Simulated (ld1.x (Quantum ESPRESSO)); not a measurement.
# Pseudopotential generation for Ni: ultrasoft, LDA (PW92)

Do these settings give a usable potential? It is generated, then checked for transferability, scattering, ghosts and hardness.

Method: ld1.x (Quantum ESPRESSO) 7.5, LDA (PW92), scalar-relativistic.

## Step 1: Settings

Typed settings, in words:

| Property | Result |
| --- | --- |
| element | nickel (Ni, Z = 28) |
| type | ultrasoft |
| frozen core | [Ne] |
| valence charge | 18 |
| reference configuration | 3s2 3p6 3d8 4s0 4p0 (charge +2) |
| partial waves | 3s (bound): rcut 1.00, rcutus 1.15 bohr; 4s (bound, empty): rcut 1.00, rcutus 1.15 bohr; 3p (bound): rcut 1.10, rcutus 1.55 bohr; 4p (bound, empty): rcut 1.10, rcutus 1.55 bohr; 3d (bound): rcut 1.00, rcutus 1.20 bohr; 3d channel at 0.4 Ry: rcut 1.00, rcutus 1.20 bohr |
| local potential | all-electron potential smoothed inside 1.00 bohr (lloc = -1) |
| core correction | Bessel-smoothed model core inside 0.75 bohr |
| augmentation charge | built from norm-conserving waves at rcut, not smoothed further |

The outer shells as boxes (Hund's rule for the drawing; the calculation is spin-unpolarised):

```
[Ne] core
3s [↑↓]
3p [↑↓][↑↓][↑↓]
3d [↑↓][↑↓][↑↓][↑ ][↑ ]
4s [  ]
4p [  ][  ][  ]
```

The nodes and maxima of the atom's own shells, from an earlier all-electron run, set the scale for the radii.

All-electron outer shells of the reference configuration (LDA (PW92), scalar-relativistic, ld1.x):

```csv
shell,level (eV),outermost node (bohr),outermost maximum (bohr)
2p,-863.64,–,0.16
3s,-130.28,0.30,0.64
3p,-91.05,0.27,0.65
3d,-28.71,–,0.63
4s,-21.84,0.91,2.00
4p,-15.05,0.99,2.38
4f,-3.63,–,6.98
```

## Step 2: The generation run

Ni.in reads:

```
 &input
   title='Ni', zed=28., rel=1, dft='PW', iswitch=3,
   config='[Ar] 3d8 4s0 4p0',
   nld=3, rlderiv=1.70, eminld=-12.0, emaxld=5.0, deld=0.04
 /
 &inputp
   pseudotype=3, tm=.true., lloc=-1, rcloc=1.00,
   nlcc=.true., new_core_ps=.true., rcore=0.75,
   file_pseudopw='Ni.UPF', file_wfcaegen='ae.wfc', file_wfcncgen='nc.wfc', file_beta='beta', file_chi='chi', file_wfcusgen='us.wfc'
 /
6
3S  1  0   2.00   0.00  1.00  1.15  0.0
4S  2  0   0.00   0.00  1.00  1.15  0.0
3P  2  1   6.00   0.00  1.10  1.55  0.0
4P  3  1   0.00   0.00  1.10  1.55  0.0
3D  3  2   8.00   0.00  1.00  1.20  0.0
3D  3  2   0.00   0.40  1.00  1.20  0.0
 &test
   configts(1)='3s2 3p6 3d8 4s0 4p0'
 /
```

Run with:

```sh
$ ld1.x < Ni.in > Ni.out
```

The output, Ni.out (without the banner and most projector matrices):

```text
     Program LD1 v.7.5
     --------------------------- All-electron run ----------------------------

     Ni
     scalar relativistic calculation

     atomic number is 28.00
     dft =PW   lsd =0 sic =0 latt =0  beta=0.20 tr2=1.0E-14
     Exchange-correlation= PW
                           (   1   4   0   0   0   0   0)
     mesh =1195 r(mesh) =  98.77016 a.u. xmin = -7.00 dx = 0.01250
     1 Ry =  13.60569312 eV, c = 137.03599908

     n l     nl                  e(Ry)          e(Ha)          e(eV)
     1 0     1S 1( 2.00)      -603.7960      -301.8980     -8215.0633
     2 0     2S 1( 2.00)       -73.4454       -36.7227      -999.2756
     2 1     2P 1( 6.00)       -63.4767       -31.7383      -863.6442
     3 0     3S 1( 2.00)        -9.5753        -4.7876      -130.2782
     3 1     3P 1( 6.00)        -6.6924        -3.3462       -91.0549
     3 2     3D 1( 8.00)        -2.1102        -1.0551       -28.7103
     4 0     4S 1( 0.00)        -1.6049        -0.8025       -21.8358
     4 1     4P 1( 0.00)        -1.1063        -0.5532       -15.0521

     final scf error:  2.8E-15 reached in  28 iterations

     Etot =   -3034.117141 Ry,   -1517.058571 Ha,  -41281.266723 eV

     Ekin =    3074.992800 Ry,    1537.496400 Ha,   41837.408387 eV
     Encl =   -7250.228250 Ry,   -3625.114125 Ha,  -98644.380643 eV
     Eh   =    1261.662673 Ry,     630.831337 Ha,   17165.795159 eV
     Exc  =    -120.544364 Ry,     -60.272182 Ha,   -1640.089626 eV

     normalization and overlap integrals

     s(1S/1S) =  1.000000  <r> =   0.0542  <r2> =    0.0039  r(max) =   0.0353
     s(2S/2S) =  1.000000  <r> =   0.2454  <r2> =    0.0711  r(max) =   0.2055
     s(2P/2P) =  1.000000  <r> =   0.2155  <r2> =    0.0570  r(max) =   0.1641
     s(3S/3S) =  1.000000  <r> =   0.7422  <r2> =    0.6368  r(max) =   0.6410
     s(3P/3P) =  1.000000  <r> =   0.7799  <r2> =    0.7186  r(max) =   0.6491
     s(3D/3D) =  1.000000  <r> =   0.9684  <r2> =    1.2254  r(max) =   0.6252
     s(4S/4S) =  1.000000  <r> =   2.3194  <r2> =    6.1097  r(max) =   1.9993
     s(4P/4P) =  1.000000  <r> =   2.7853  <r2> =    8.8630  r(max) =   2.3817

     ------------------------ End of All-electron run ------------------------

     --------------------- Generating US pseudopotential ---------------------

      Generating local potential from pseudized AE potential:
      Matching radius rcloc =   1.0000

      Local pseudo, rcloc= 0.993 Estimated cut-off energy=    24.39 Ry

      Computing core charge for nlcc:

       r > 0.75 : true rho core
      Core charge pseudized with two Bessel functions
      Integrated core pseudo-charge :   0.36

      Wfc   3S  rcut= 0.993  Using Troullier-Martins method
      Wfc-us  3S rcutus= 1.153  Estimated cut-off energy=    40.01 Ry

      Wfc   4S  rcut= 0.993  Using Troullier-Martins method
      Wfc-us  4S rcutus= 1.153  Estimated cut-off energy=    80.64 Ry

      Wfc   3P  rcut= 1.097  Using Troullier-Martins method
      Wfc-us  3P rcutus= 1.557  Estimated cut-off energy=    35.78 Ry

      Wfc   4P  rcut= 1.097  Using Troullier-Martins method
      Wfc-us  4P rcutus= 1.557  Estimated cut-off energy=    68.33 Ry

      Wfc   3D  rcut= 0.993  Using Troullier-Martins method
      Wfc-us  3D rcutus= 1.213  Estimated cut-off energy=    78.47 Ry

      Wfc   3D  rcut= 0.993  Using Troullier-Martins method
      Wfc-us  3D rcutus= 1.213  Estimated cut-off energy=   116.79 Ry

     ------------------- End of pseudopotential generation -------------------

     [... the all-electron block is printed once more ...]


     Computing logarithmic derivative in   1.71012
     Computing logarithmic derivative in   1.71012
     Computing the partial wave expansion
     R is outside the sphere for l=    0 j= 0.00
     R is outside the sphere for l=    0 j= 0.00
     R is outside the sphere for l=    1 j= 0.00
     R is outside the sphere for l=    1 j= 0.00
     R is outside the sphere for l=    2 j= 0.00
     R is outside the sphere for l=    2 j= 0.00

     ---------------------- Testing the pseudopotential ----------------------

     Ni
     scalar relativistic calculation

     atomic number is 28.00   valence charge is 18.00
     dft =PW   lsd =0 sic =0 latt =0  beta=0.20 tr2=1.0E-14
     mesh =1195 r(mesh) =  98.77016 xmin = -7.00 dx = 0.01250

     n l     nl             e AE (Ry)        e PS (Ry)    De AE-PS (Ry)
     1 0     3S   1( 2.00)       -9.57527       -9.57526       -0.00001
     2 1     3P   1( 6.00)       -6.69241       -6.69241       -0.00000
     3 2     3D   1( 8.00)       -2.11016       -2.11017        0.00001
     2 0     4S   1( 0.00)       -1.60490       -1.38125       -0.22365  !
     3 1     4P   1( 0.00)       -1.10631       -1.00455       -0.10175  !

     eps = 1.6E-15  iter =  4

     Etot =   -3034.117141 Ry,   -1517.058571 Ha,  -41281.266723 eV
     Etotps =  -337.420310 Ry,    -168.710155 Ha,   -4590.837194 eV

     Ekin =      81.444654 Ry,      40.722327 Ha,    1108.110968 eV
     Encl =    -736.062451 Ry,    -368.031226 Ha,  -10014.639829 eV
     Ehrt =     270.355909 Ry,     135.177954 Ha,    3678.379530 eV
     Ecxc =     -32.831994 Ry,     -16.415997 Ha,    -446.702037 eV
     (Ecc =      -0.462227 Ry,      -0.231113 Ha,      -6.288914 eV)
     Epseu=      79.673572 Ry,      39.836786 Ha,    1084.014174 eV

     ---------------------- End of pseudopotential test ----------------------
```

It took 2 s on 1 thread of Neoverse-V2, shared host. This counts the later configuration tests of the new file too.

Partial waves on a coarse radial grid (AE all-electron, PS pseudo):

| r (bohr) | 4s AE | 4s PS |
| --- | --- | --- |
| 0.078 | 0.0312 | -0.1831 |
| 0.155 | 0.2102 | -0.3453 |
| 0.232 | 0.1372 | -0.4733 |
| 0.310 | -0.0425 | -0.5572 |
| 0.388 | -0.2087 | -0.5905 |
| 0.465 | -0.3120 | -0.5752 |
| 0.542 | -0.3486 | -0.5192 |
| 0.620 | -0.3287 | -0.4312 |
| 0.698 | -0.2679 | -0.3236 |
| 0.775 | -0.1823 | -0.2085 |
| 0.852 | -0.0832 | -0.0927 |
| 0.930 | 0.0225 | 0.0205 |
| 1.008 | 0.1272 | 0.1273 |
| 1.085 | 0.2256 | 0.2257 |
| 1.162 | 0.3167 | 0.3167 |
| 1.240 | 0.4000 | 0.4000 |
| 1.318 | 0.4736 | 0.4736 |
| 1.395 | 0.5365 | 0.5365 |
| 1.472 | 0.5898 | 0.5898 |
| 1.550 | 0.6346 | 0.6346 |
| 1.628 | 0.6704 | 0.6704 |
| 1.705 | 0.6978 | 0.6978 |
| 1.782 | 0.7178 | 0.7178 |
| 1.860 | 0.7313 | 0.7313 |
| 1.938 | 0.7386 | 0.7386 |
| 2.015 | 0.7406 | 0.7406 |

[end of part 1 of 2]
